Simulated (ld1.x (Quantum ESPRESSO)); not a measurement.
# An RRKJ potential for Fr, from input to tests

Do these settings give a usable potential? It is generated, then checked for transferability, scattering, ghosts and hardness.

Method: ld1.x (Quantum ESPRESSO) 7.5, PBE, scalar-relativistic.

**1. The atom and the settings**

Typed settings, in words:

| Item | Value |
| --- | --- |
| element | francium (Fr, Z = 87) |
| type | norm-conserving RRKJ (Kleinman–Bylander form) |
| frozen core | [Xe] 4f14 5d10 |
| valence charge | 9 |
| reference configuration | 6s2 6p6 6d0 7s0 7p0 (charge +1) |
| partial waves | 6p (bound): rc 3.00 bohr; 6d (bound, empty): rc 4.20 bohr; 6s (bound): rc 1.90 bohr |
| local potential | the s channel |
| core correction | not asked for |

The outer shells as boxes (Hund's rule for the drawing; the calculation is spin-unpolarised):

```
[Xe] core
4f [↑↓][↑↓][↑↓][↑↓][↑↓][↑↓][↑↓]
5d [↑↓][↑↓][↑↓][↑↓][↑↓]
6s [↑↓]
6p [↑↓][↑↓][↑↓]
6d [  ][  ][  ][  ][  ]
7s [  ]
7p [  ][  ][  ]
```

The nodes and maxima of the atom's own shells, from an earlier all-electron run, set the scale for the radii.

All-electron outer shells of the reference configuration (PBE, scalar-relativistic, ld1.x):

```csv
shell,level (eV),outermost node (bohr),outermost maximum (bohr)
5p,-148.85,0.44,0.79
5d,-62.92,0.47,0.90
6s,-33.74,0.88,1.58
6p,-17.41,1.01,1.93
7s,-5.94,2.10,4.14
6d,-4.06,1.28,3.27
7p,-3.34,2.70,5.52
```

**2. Generating the potential**

File Fr.in:

```
 &input
   title='Fr', zed=87., rel=1, dft='PBE', iswitch=3,
   config='[Rn] 6d0 7s0 7p0',
   nld=3, rlderiv=4.55, eminld=-4.0, emaxld=5.0, deld=0.02
 /
 &inputp
   pseudotype=2, tm=.false., lloc=0,
   nlcc=.false.,
   file_pseudopw='Fr.UPF', file_wfcaegen='ae.wfc', file_wfcncgen='nc.wfc', file_beta='beta', file_chi='chi'
 /
3
6P  2  1   6.00   0.00  3.00  3.00  0.0
6D  3  2   0.00   0.00  4.20  4.20  0.0
6S  1  0   2.00   0.00  1.90  1.90  0.0
 &test
   configts(1)='6s2 6p6 6d0 7s0 7p0'
 /
```

Started as:

```sh
$ ld1.x < Fr.in > Fr.out
```

What the program wrote to Fr.out (without the banner and most projector matrices):

```text
     Program LD1 v.7.5
     --------------------------- All-electron run ----------------------------

     Fr
     scalar relativistic calculation

     atomic number is 87.00
     dft =PBE   lsd =0 sic =0 latt =0  beta=0.20 tr2=1.0E-14
     Exchange-correlation= PBE
                           (   1   4   3   4   0   0   0)
     mesh =1287 r(mesh) = 100.39294 a.u. xmin = -7.00 dx = 0.01250
     1 Ry =  13.60569312 eV, c = 137.03599908

     n l     nl                  e(Ry)          e(Ha)          e(eV)
     1 0     1S 1( 2.00)     -7454.6466     -3727.3233   -101425.6334
     2 0     2S 1( 2.00)     -1364.0355      -682.0178    -18558.6487
     2 1     2P 1( 6.00)     -1152.5132      -576.2566    -15680.7408
     3 0     3S 1( 2.00)      -336.7611      -168.3805     -4581.8680
     3 1     3P 1( 6.00)      -277.1767      -138.5884     -3771.1817
     4 0     4S 1( 2.00)       -81.7738       -40.8869     -1112.5888
     4 1     4P 1( 6.00)       -62.2811       -31.1405      -847.3772
     3 2     3D 1(10.00)      -221.1623      -110.5812     -3009.0670
     5 0     5S 1( 2.00)       -16.6912        -8.3456      -227.0959
     5 1     5P 1( 6.00)       -10.9404        -5.4702      -148.8519
     4 2     4D 1(10.00)       -41.2097       -20.6048      -560.6859
     6 0     6S 1( 2.00)        -2.4798        -1.2399       -33.7395
     5 2     5D 1(10.00)        -4.6247        -2.3123       -62.9222
     4 3     4F 1(14.00)       -18.3371        -9.1686      -249.4894
     6 1     6P 1( 6.00)        -1.2799        -0.6400       -17.4142
     6 2     6D 1( 0.00)        -0.2986        -0.1493        -4.0624
     7 0     7S 1( 0.00)        -0.4369        -0.2184        -5.9441
     7 1     7P 1( 0.00)        -0.2453        -0.1227        -3.3375

     final scf error:  3.5E-15 reached in  24 iterations

     Etot =  -48516.911994 Ry,  -24258.455997 Ha, -660106.215867 eV

     Ekin =   55907.443293 Ry,   27953.721647 Ha,  760659.516736 eV
     Encl = -121885.601715 Ry,  -60942.800857 Ha,-1658338.093044 eV
     Eh   =   18316.786059 Ry,    9158.393030 Ha,  249212.570124 eV
     Exc  =    -855.539632 Ry,    -427.769816 Ha,  -11640.209683 eV

     normalization and overlap integrals

     s(1S/1S) =  1.000000  <r> =   0.0148  <r2> =    0.0003  r(max) =   0.0090
     s(2S/2S) =  1.000000  <r> =   0.0622  <r2> =    0.0046  r(max) =   0.0528
     s(2P/2P) =  1.000000  <r> =   0.0572  <r2> =    0.0040  r(max) =   0.0443
     s(3S/3S) =  1.000000  <r> =   0.1604  <r2> =    0.0295  r(max) =   0.1491
     s(3P/3P) =  1.000000  <r> =   0.1635  <r2> =    0.0310  r(max) =   0.1491
     s(4S/4S) =  1.000000  <r> =   0.3501  <r2> =    0.1382  r(max) =   0.3317
     s(4P/4P) =  1.000000  <r> =   0.3751  <r2> =    0.1597  r(max) =   0.3531
     s(3D/3D) =  1.000000  <r> =   0.1484  <r2> =    0.0258  r(max) =   0.1220
     s(5S/5S) =  1.000000  <r> =   0.7497  <r2> =    0.6283  r(max) =   0.7023
     s(5P/5P) =  1.000000  <r> =   0.8475  <r2> =    0.8069  r(max) =   0.7859
     s(4D/4D) =  1.000000  <r> =   0.3914  <r2> =    0.1764  r(max) =   0.3576
     s(6S/6S) =  1.000000  <r> =   1.7601  <r2> =    3.4723  r(max) =   1.5826
     s(5D/5D) =  1.000000  <r> =   1.0341  <r2> =    1.2211  r(max) =   0.9018
     s(4F/4F) =  1.000000  <r> =   0.3972  <r2> =    0.1863  r(max) =   0.3156
     s(6P/6P) =  1.000000  <r> =   2.2364  <r2> =    5.6594  r(max) =   1.9330
     s(6D/6D) =  1.000000  <r> =   4.1559  <r2> =   20.2164  r(max) =   3.2677
     s(7S/7S) =  1.000000  <r> =   4.6464  <r2> =   24.1689  r(max) =   4.1437
     s(7P/7P) =  1.000000  <r> =   6.2908  <r2> =   44.6238  r(max) =   5.5239

     ------------------------ End of All-electron run ------------------------

     --------------------- Generating NC pseudopotential ---------------------

      Generating local pot.: lloc=0, matching radius rcloc =   1.9000

      Wfc   6P  rcut= 3.032  Estimated cut-off energy=       19.80 Ry
      This function has    0 nodes for 0 < r <    3.032

      Wfc   6D  rcut= 4.196  Estimated cut-off energy=       13.19 Ry
      This function has    0 nodes for 0 < r <    4.196

     ------------------- End of pseudopotential generation -------------------

     [... the all-electron block is printed once more ...]


     Computing logarithmic derivative in   4.55107
     Message from routine compute phi:
     negative determinant

      ld=  -0.555687 f2ae  0.777347 faenor  0.623203

       Warning: n=2, l=0 expected 1 nodes, found 0
       Setting wfc to zero for this iteration
       (This warning will only be printed once per wavefunction)

     Computing logarithmic derivative in   4.55107
     Computing the partial wave expansion
       no projector for channel:   0
     R is outside the sphere for l=    1 j= 0.00
     R is outside the sphere for l=    2 j= 0.00

     ---------------------- Testing the pseudopotential ----------------------

     Fr
     scalar relativistic calculation

     atomic number is 87.00   valence charge is  9.00
     dft =PBE   lsd =0 sic =0 latt =0  beta=0.20 tr2=1.0E-14
     mesh =1287 r(mesh) = 100.39294 xmin = -7.00 dx = 0.01250

     n l     nl             e AE (Ry)        e PS (Ry)    De AE-PS (Ry)
     1 0     6S   1( 2.00)       -2.47981       -2.47982        0.00001
     2 1     6P   1( 6.00)       -1.27992       -1.27992        0.00000
     3 2     6D   1( 0.00)       -0.29858       -0.29858        0.00000
     2 0     7S   1( 0.00)       -0.43689       -0.43689        0.00000
     3 1     7P   1( 0.00)       -0.24530       -0.24685        0.00155

     eps = 1.4E-15  iter =  3

     Etot =  -48516.911994 Ry,  -24258.455997 Ha, -660106.215867 eV
     Etotps =   -38.215713 Ry,     -19.107856 Ha,    -519.951263 eV

     Ekin =       8.819230 Ry,       4.409615 Ha,     119.991731 eV
     Encl =     -70.351179 Ry,     -35.175590 Ha,    -957.176555 eV
     Ehrt =      27.245775 Ry,      13.622888 Ha,     370.697658 eV
     Ecxc =      -5.657719 Ry,      -2.828859 Ha,     -76.977185 eV
     Epseu=       1.728180 Ry,       0.864090 Ha,      23.513087 eV

     ---------------------- End of pseudopotential test ----------------------
```

Run time: 6.1 s. Hardware: 1 thread, shared host. This counts the later configuration tests of the new file too.

All-electron and pseudo partial waves u(r) = r·R(r), from the program's wave files:

| r (bohr) | 6p AE | 6p PS | 6s AE | 6s PS |
| --- | --- | --- | --- | --- |
| 0.210 | 0.1053 | 0.0181 | 0.1750 | 0.0454 |
| 0.420 | 0.0205 | 0.0714 | -0.1017 | 0.1066 |
| 0.630 | -0.3787 | 0.1564 | -0.4796 | 0.2028 |
| 0.840 | -0.2668 | 0.2663 | -0.1025 | 0.3532 |
| 1.050 | 0.0719 | 0.3907 | 0.4060 | 0.5556 |
| 1.260 | 0.3928 | 0.5156 | 0.7436 | 0.7592 |
| 1.470 | 0.6148 | 0.6256 | 0.8858 | 0.8825 |
| 1.680 | 0.7357 | 0.7067 | 0.8904 | 0.8901 |
| 1.890 | 0.7777 | 0.7493 | 0.8172 | 0.8172 |
| 2.100 | 0.7655 | 0.7509 | 0.7090 | 0.7090 |
| 2.310 | 0.7197 | 0.7164 | 0.5925 | 0.5925 |
| 2.520 | 0.6556 | 0.6566 | 0.4821 | 0.4821 |
| 2.730 | 0.5837 | 0.5845 | 0.3847 | 0.3847 |
| 2.940 | 0.5108 | 0.5109 | 0.3025 | 0.3025 |
| 3.150 | 0.4414 | 0.4414 | 0.2350 | 0.2350 |
| 3.360 | 0.3776 | 0.3776 | 0.1811 | 0.1811 |
| 3.570 | 0.3206 | 0.3206 | 0.1386 | 0.1386 |
| 3.780 | 0.2706 | 0.2706 | 0.1055 | 0.1055 |
| 3.990 | 0.2271 | 0.2271 | 0.0799 | 0.0799 |
| 4.200 | 0.1899 | 0.1899 | 0.0603 | 0.0603 |
| 4.410 | 0.1581 | 0.1581 | 0.0453 | 0.0453 |
| 4.620 | 0.1312 | 0.1312 | 0.0340 | 0.0340 |
| 4.830 | 0.1085 | 0.1085 | 0.0254 | 0.0254 |
| 5.040 | 0.0895 | 0.0895 | 0.0190 | 0.0190 |
| 5.250 | 0.0735 | 0.0735 | 0.0141 | 0.0141 |
| 5.460 | 0.0603 | 0.0603 | 0.0105 | 0.0105 |

**3. Testing the new file in other configurations**

File Fr.test.in:

```
 &input
   title='Fr', zed=87., rel=1, dft='PBE', iswitch=2,
   config='[Rn] 6d0 7s0 7p0'
 /
 &test
   file_pseudo='Fr.UPF', nconf=8,
   configts(1)='6s2 6p6 6d0 7s0 7p0',
   configts(2)='6s2 6p6 6d0 7s1 7p0',
   configts(3)='6s2 6p6 6d0 7s0.5 7p0',
   configts(4)='6s2 6p6 6d0 7s0 7p1',
   configts(5)='6s1 6p6 6d0 7s1 7p0',
   configts(6)='6s2 6p5 6d0 7s1 7p0',
   configts(7)='6s2 6p6 6d1 7s0 7p0',
   configts(8)='6s2 6p6 6d0.5 7s0.5 7p0'
 /
```

Started as:

```sh
$ ld1.x < Fr.test.in > Fr.test.out
```

Fr.test.out, the pseudopotential blocks, each with the warnings that came before it:

```text
     Warning: n=2, l=0 expected 1 nodes, found 0
     ---------------------- Testing the pseudopotential ----------------------

     Fr
     scalar relativistic calculation

     atomic number is 87.00   valence charge is  9.00
     dft =PBE   lsd =0 sic =0 latt =0  beta=0.20 tr2=1.0E-14
     mesh =1287 r(mesh) = 100.39294 xmin = -7.00 dx = 0.01250

     n l     nl             e AE (Ry)        e PS (Ry)    De AE-PS (Ry)
     1 0     6S   1( 2.00)       -2.47981       -2.47982        0.00001
     2 1     6P   1( 6.00)       -1.27992       -1.27992        0.00000
     3 2     6D   1( 0.00)       -0.29858       -0.29858        0.00000
     2 0     7S   1( 0.00)       -0.43689       -0.43689        0.00000
     3 1     7P   1( 0.00)       -0.24530       -0.24685        0.00155

     eps = 9.7E-15  iter = 16

     Etot =  -48516.911994 Ry,  -24258.455997 Ha, -660106.215867 eV
     Etotps =   -38.215713 Ry,     -19.107856 Ha,    -519.951261 eV

     Ekin =       8.819230 Ry,       4.409615 Ha,     119.991733 eV
     Encl =     -70.351179 Ry,     -35.175590 Ha,    -957.176554 eV
     Ehrt =      27.245775 Ry,      13.622888 Ha,     370.697658 eV
     Ecxc =      -5.657719 Ry,      -2.828859 Ha,     -76.977185 eV
     Epseu=       1.728180 Ry,       0.864090 Ha,      23.513087 eV

     ---------------------- End of pseudopotential test ----------------------

     BEWARE! Errors in PS-KS equations
     Warning: n=2, l=1 expected 0 nodes, found 1
     Warning: n=3, l=2 expected 0 nodes, found 1
     ---------------------- Testing the pseudopotential ----------------------

     Fr
     [...]
     n l     nl             e AE (Ry)        e PS (Ry)    De AE-PS (Ry)
     1 0     6S   1( 2.00)       -2.09143       -2.47982        0.38839  !
     2 1     6P   1( 6.00)       -0.89723       -1.27992        0.38269  !
     3 2     6D   1( 0.00)       -0.01618       -0.01618        0.00000
     2 0     7S   1( 1.00)       -0.15944       -0.15944        0.00000
     3 1     7P   1( 0.00)       -0.04450       -0.01335       -0.03115  !

     eps = 2.4E-15  iter = 26

     Etot =  -48517.208602 Ry,  -24258.604301 Ha, -660110.251427 eV
     Etotps =   -38.375154 Ry,     -19.187577 Ha,    -522.120575 eV
     dEtot_ae =      -0.296608 Ry
     dEtot_ps =      -0.159442 Ry,   Delta E=      -0.137166 Ry

     [...]
     ---------------------- End of pseudopotential test ----------------------

     BEWARE! Errors in PS-KS equations
     ---------------------- Testing the pseudopotential ----------------------

     Fr
     [...]
     n l     nl             e AE (Ry)        e PS (Ry)    De AE-PS (Ry)
     1 0     6S   1( 2.00)       -2.27376       -2.47982        0.20606  !
     2 1     6P   1( 6.00)       -1.07753       -1.27992        0.20239  !
     3 2     6D   1( 0.00)       -0.14647       -0.19041        0.04394  !
     2 0     7S   1( 0.50)       -0.29443       -0.29443        0.00000
     3 1     7P   1( 0.00)       -0.14746       -0.09832       -0.04914  !

     eps = 1.4E-15  iter = 21

     Etot =  -48517.095869 Ry,  -24258.547934 Ha, -660108.717608 eV
     Etotps =   -38.362929 Ry,     -19.181464 Ha,    -521.954233 eV
     dEtot_ae =      -0.183875 Ry
     dEtot_ps =      -0.147216 Ry,   Delta E=      -0.036659 Ry

     [...]
     ---------------------- End of pseudopotential test ----------------------

     ---------------------- Testing the pseudopotential ----------------------

     Fr
     [...]
     n l     nl             e AE (Ry)        e PS (Ry)    De AE-PS (Ry)
     1 0     6S   1( 2.00)       -2.20047       -2.19919       -0.00128
     2 1     6P   1( 6.00)       -1.00254       -1.00134       -0.00121
     3 2     6D   1( 0.00)       -0.07445       -0.07389       -0.00055
     2 0     7S   1( 0.00)       -0.21564       -0.21564        0.00000
     3 1     7P   1( 1.00)       -0.09354       -0.09362        0.00008

     eps = 3.6E-16  iter = 13

     Etot =  -48517.090508 Ry,  -24258.545254 Ha, -660108.644678 eV
     Etotps =   -38.394748 Ry,     -19.197374 Ha,    -522.387154 eV
     dEtot_ae =      -0.178514 Ry
     dEtot_ps =      -0.179035 Ry,   Delta E=       0.000521 Ry

     [...]
     ---------------------- End of pseudopotential test ----------------------

     BEWARE! Errors in PS-KS equations
     ---------------------- Testing the pseudopotential ----------------------

     Fr
     [...]
     n l     nl             e AE (Ry)        e PS (Ry)    De AE-PS (Ry)
     1 0     6S   1( 1.00)       -2.82271       -3.28988        0.46717  !
     2 1     6P   1( 6.00)       -1.56130       -2.02375        0.46245  !
     3 2     6D   1( 0.00)       -0.44795       -0.44795        0.00000
     2 0     7S   1( 1.00)       -0.55588       -0.55588        0.00000
     3 1     7P   1( 0.00)       -0.33784       -0.29842       -0.03942  !

     eps = 9.4E-15  iter = 29

     Etot =  -48514.760527 Ry,  -24257.380264 Ha, -660076.943669 eV
     Etotps =   -35.891019 Ry,     -17.945510 Ha,    -488.322193 eV
     dEtot_ae =       2.151467 Ry
     dEtot_ps =       2.324694 Ry,   Delta E=      -0.173227 Ry

     [...]
     ---------------------- End of pseudopotential test ----------------------

     BEWARE! Errors in PS-KS equations
     ---------------------- Testing the pseudopotential ----------------------

     Fr
     [...]
     n l     nl             e AE (Ry)        e PS (Ry)    De AE-PS (Ry)
     1 0     6S   1( 2.00)       -2.75405       -3.22342        0.46937  !
     2 1     6P   1( 5.00)       -1.51155       -1.97154        0.45999  !
     3 2     6D   1( 0.00)       -0.43214       -0.43214        0.00000
     2 0     7S   1( 1.00)       -0.54849       -0.54849        0.00000
     3 1     7P   1( 0.00)       -0.33523       -0.29604       -0.03919  !

     eps = 9.0E-15  iter = 24

     Etot =  -48516.012322 Ry,  -24258.006161 Ha, -660093.975200 eV
     Etotps =   -37.142707 Ry,     -18.571353 Ha,    -505.352267 eV
     dEtot_ae =       0.899672 Ry
     dEtot_ps =       1.073006 Ry,   Delta E=      -0.173334 Ry

     [...]
     ---------------------- End of pseudopotential test ----------------------

     ---------------------- Testing the pseudopotential ----------------------

     Fr
     [...]
     n l     nl             e AE (Ry)        e PS (Ry)    De AE-PS (Ry)
     1 0     6S   1( 2.00)       -2.13599       -2.13669        0.00069
     2 1     6P   1( 6.00)       -0.94169       -0.94208        0.00039
     3 2     6D   1( 1.00)       -0.04481       -0.04480       -0.00001
     2 0     7S   1( 0.00)       -0.18510       -0.18510        0.00000
     3 1     7P   1( 0.00)       -0.07113       -0.07147        0.00034

     eps = 9.7E-15  iter = 18

     Etot =  -48517.067018 Ry,  -24258.533509 Ha, -660108.325081 eV
     Etotps =   -38.370678 Ry,     -19.185339 Ha,    -522.059664 eV
     dEtot_ae =      -0.155024 Ry
     dEtot_ps =      -0.154965 Ry,   Delta E=      -0.000060 Ry

     [...]
     ---------------------- End of pseudopotential test ----------------------

     BEWARE! Errors in PS-KS equations
     ---------------------- Testing the pseudopotential ----------------------

     Fr
     [...]
     n l     nl             e AE (Ry)        e PS (Ry)    De AE-PS (Ry)
     1 0     6S   1( 2.00)       -2.11619       -2.26808        0.15189  !
     2 1     6P   1( 6.00)       -0.92190       -1.07273        0.15083  !
     3 2     6D   1( 0.50)       -0.03218       -0.14553        0.11335  !
     2 0     7S   1( 0.50)       -0.17401       -0.17401        0.00000
     3 1     7P   1( 0.00)       -0.05901       -0.04670       -0.01231  !

     eps = 5.4E-15  iter = 33

     Etot =  -48517.137554 Ry,  -24258.568777 Ha, -660109.284763 eV
     Etotps =   -38.412768 Ry,     -19.206384 Ha,    -522.632328 eV
     dEtot_ae =      -0.225560 Ry
     dEtot_ps =      -0.197055 Ry,   Delta E=      -0.028505 Ry

     [...]
     ---------------------- End of pseudopotential test ----------------------
```

5 tests gave no usable energy difference (6s2 6p6 6d0 7s1 7p0; 6s2 6p6 6d0 7s0.5 7p0; 6s1 6p6 6d0 7s1 7p0; 6s2 6p5 6d0 7s1 7p0; others).

Excitation and ionisation energies from 6s2 6p6 6d0 7s0 7p0, with the error of the potential.

```tsv
valence configuration	charge	ΔE all-electron (eV)	error AE − PS (meV)
6s2 6p6 6d0 7s0 7p1	0	-2.429	+7.1
6s2 6p6 6d1 7s0 7p0	0	-2.109	-0.8
```

**4. Logarithmic derivatives**

Taken from the files of the generation run. The phase is arctan(r·u′/u) with u = r·R, unwrapped, with energies in Ry. A pole is an energy at which the radial function vanishes at the test radius. The pseudo phase is shifted by a multiple of π to meet the all-electron one at the reference energy. Levels narrower than the energy grid can be missing from the poles. The last column is the largest difference on the grid between −1 and +1 Ry.

| channel | radius (bohr) | reference (Ry) | poles AE | poles PS | window around the reference with phases within 0.05 rad (Ry) | largest difference near zero (rad) |
| --- | --- | --- | --- | --- | --- | --- |
| s | 4.55 | -2.48 | -2.47, 0.31, 3.48 | -2.47, 0.28, 3.27 | below 1.2 | 0.040 |
| p | 4.55 | -1.28 | -1.24, 1.08, 4.53 | -1.24, 1.02, 4.08 | below -0.1 | 0.067 |
| d | 4.55 | -0.30 | 0.05, 2.43 | 0.05, 2.31 | below 0.9 | 0.018 |

Phases (rad) along the scan:

| E (Ry) | p AE | p PS | d AE | d PS |
| --- | --- | --- | --- | --- |
| -4.00 | 1.452 | 1.452 | 1.456 | 1.456 |
| -3.52 | 1.442 | 1.442 | 1.447 | 1.447 |
| -3.04 | 1.430 | 1.430 | 1.436 | 1.436 |
| -2.56 | 1.413 | 1.413 | 1.422 | 1.422 |
| -2.08 | 1.386 | 1.386 | 1.402 | 1.402 |
| -1.60 | 1.323 | 1.323 | 1.371 | 1.371 |
| -1.12 | -1.730 | -1.730 | 1.310 | 1.310 |
| -0.64 | -1.904 | -1.906 | 1.097 | 1.097 |
| -0.16 | -2.500 | -2.534 | -1.323 | -1.323 |
| 0.32 | -4.365 | -4.391 | -1.711 | -1.712 |
| 0.80 | -4.646 | -4.659 | -2.083 | -2.101 |
| 1.28 | -4.749 | -4.766 | -4.189 | -4.237 |
| 1.76 | -4.840 | -4.880 | -4.583 | -4.599 |
| 2.24 | -5.037 | -5.313 | -4.686 | -4.701 |
| 2.72 | -6.828 | -7.483 | -4.750 | -4.775 |
| 3.20 | -7.648 | -7.738 | -4.819 | -4.889 |
| 3.68 | -7.769 | -7.815 | -4.969 | -5.777 |
| 4.16 | -7.824 | -7.861 | -6.444 | -7.637 |
| 4.64 | -7.862 | -7.903 | -7.632 | -7.778 |

**5. Plane-wave convergence, by spherical Bessel functions**

A separate test, outside the generator: the pseudo-atom's Hamiltonian at the reference potential is diagonalised in spherical Bessel functions j_l(qr) that vanish at 20 bohr, with q² up to the cutoff.

All-electron valence levels (Ry): 6p -1.2799, 7p -0.2453, 6d -0.2986, 6s -2.4798, 7s -0.4369. The lowest levels of each channel (Ry) by cutoff; the last column sums, over occupied levels, occupation times the distance from the level at 400 Ry. A positive value at high cutoff is not a bound level.

| cutoff (Ry) | p #1 | p #2 | d #1 | s #1 | s #2 | f #1 | Σ f·Δε (mRy) |
| --- | --- | --- | --- | --- | --- | --- | --- |
| 8 | -1.2733 | -0.2457 | -0.2986 | -2.3105 | -0.4092 | -0.0537 | 378.3 |
| 15 | -1.2798 | -0.2467 | -0.2986 | -2.4531 | -0.4362 | -0.0538 | 54.0 |
| 25 | -1.2799 | -0.2468 | -0.2986 | -2.4617 | -0.4378 | -0.0538 | 36.3 |
| 35 | -1.2799 | -0.2468 | -0.2986 | -2.4766 | -0.4398 | -0.0539 | 6.4 |
| 40 | -1.2799 | -0.2468 | -0.2986 | -2.4786 | -0.4402 | -0.0539 | 2.4 |
| 55 | -1.2799 | -0.2468 | -0.2986 | -2.4791 | -0.4403 | -0.0539 | 1.5 |
| 60 | -1.2799 | -0.2468 | -0.2986 | -2.4793 | -0.4403 | -0.0539 | 1.0 |
| 80 | -1.2799 | -0.2468 | -0.2986 | -2.4798 | -0.4404 | -0.0539 | 0.1 |
| 400 | -1.2799 | -0.2468 | -0.2986 | -2.4798 | -0.4404 | -0.0539 | 0.0 |

The sum stays within 10 mRy from 35 Ry and within 1 mRy from 60 Ry. The sum leaves out empty levels, which can need more. Ghost test: no level below the all-electron spectrum of its channel (p, d, s, f tested).

**6. What came out**

| quantity | value |
| --- | --- |
| cutoffs for 10 and 1 mRy, occupied levels | 35 Ry and 60 Ry |
| bound ghosts | none found |
| largest test error (AE − PS) | +7.1 meV, for 6s2 6p6 6d0 7s0 7p1 (5 tests unsolved) |
| largest phase difference near zero energy, channels read | 0.067 rad |

What this shows: By total energies transferability is good where solved: the largest error is 7.1 meV on 2.4 eV, for 6s2 6p6 6d0 7s0 7p1. Of the tests 5 gave no usable energy difference, which is a warning in itself. The potential is soft on the atom at that tolerance: the looser tolerance needs 35 Ry. The slowest occupied level is 6s: taken alone it needs 50 Ry to come within 1 mRy, against 15 Ry for 6p. The Bessel-basis test finds no level below the valence levels. Of the channels read, p scatters worst near zero energy, by up to 0.07 rad. These are tests on the free atom; a crystal test is still owed.
